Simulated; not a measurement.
# CH₆NOSb: one molecule under many settings

The runs use an electronic-structure code, Gaussian basis; the settings change from run to run.

## (1) The relaxed structure

The geometry comes from an earlier relaxation with PBE0-D4/def2-TZVP; it is a stationary point, not always the lowest conformer. Sb takes a core potential in def2 sets; no spin-orbit term is included.

10 atoms, charge 0, spin multiplicity 1.

Atoms are counted from 1 here; the program's logs count them from 0.

Bond lengths: C1–Sb2 2.136 Å, C1–H5 1.091 Å, C1–H6 1.091 Å, C1–H7 1.090 Å, Sb2–N3 2.012 Å, Sb2–O4 1.972 Å, N3–H8 1.010 Å, N3–H9 1.009 Å, O4–H10 0.960 Å. Angles: Sb2–C1–H5 107.7°, Sb2–C1–H6 110.4°, Sb2–C1–H7 109.9°, H5–C1–H6 110.3°, H5–C1–H7 109.1°, H6–C1–H7 109.5°, C1–Sb2–N3 96.9°, C1–Sb2–O4 88.7°, N3–Sb2–O4 97.2°, Sb2–N3–H8 118.4°, Sb2–N3–H9 116.6°, H8–N3–H9 110.8°, Sb2–O4–H10 111.7°.

## (2) BLYP/def2-TZVPP

Options: atoms shaken by 0.03 Å, D3(BJ) dispersion, high accuracy, the search for lower states set to off.

The input, in.yaml:

```yaml
crystal:
  periodic: [false, false, false]
  atoms:
    - {symbol: C, position_ang: [-1.280099, 0.541621, -0.541490]}
    - {symbol: Sb, position_ang: [0.634075, 0.843508, 0.312013]}
    - {symbol: N, position_ang: [0.785597, -0.849651, 1.342505]}
    - {symbol: O, position_ang: [1.482277, 0.242259, -1.352048]}
    - {symbol: H, position_ang: [-1.246237, -0.447752, -0.996935]}
    - {symbol: H, position_ang: [-2.011054, 0.527103, 0.303159]}
    - {symbol: H, position_ang: [-1.474878, 1.268898, -1.251334]}
    - {symbol: H, position_ang: [0.056261, -1.575988, 1.240234]}
    - {symbol: H, position_ang: [0.966564, -0.861204, 2.357226]}
    - {symbol: H, position_ang: [2.400688, 0.228327, -1.338490]}
basis:
  gaussian: {orbitals: def2-TZVPP}
hamiltonian: {xc: {name: BLYP}, dispersion: d3bj}
accuracy: high
scf: {lower_state_search: off}
```

The run is started by

```bash
$ dft run in.yaml --threads 4 --pin off --events-out ev --progress --plain --max-ram 10444MiB
```

**Question.** How long does this run take on 4 threads of Arm Neoverse V1, shared host, and how much memory does it need?

About 10 s, with a peak of 1.1 GiB.
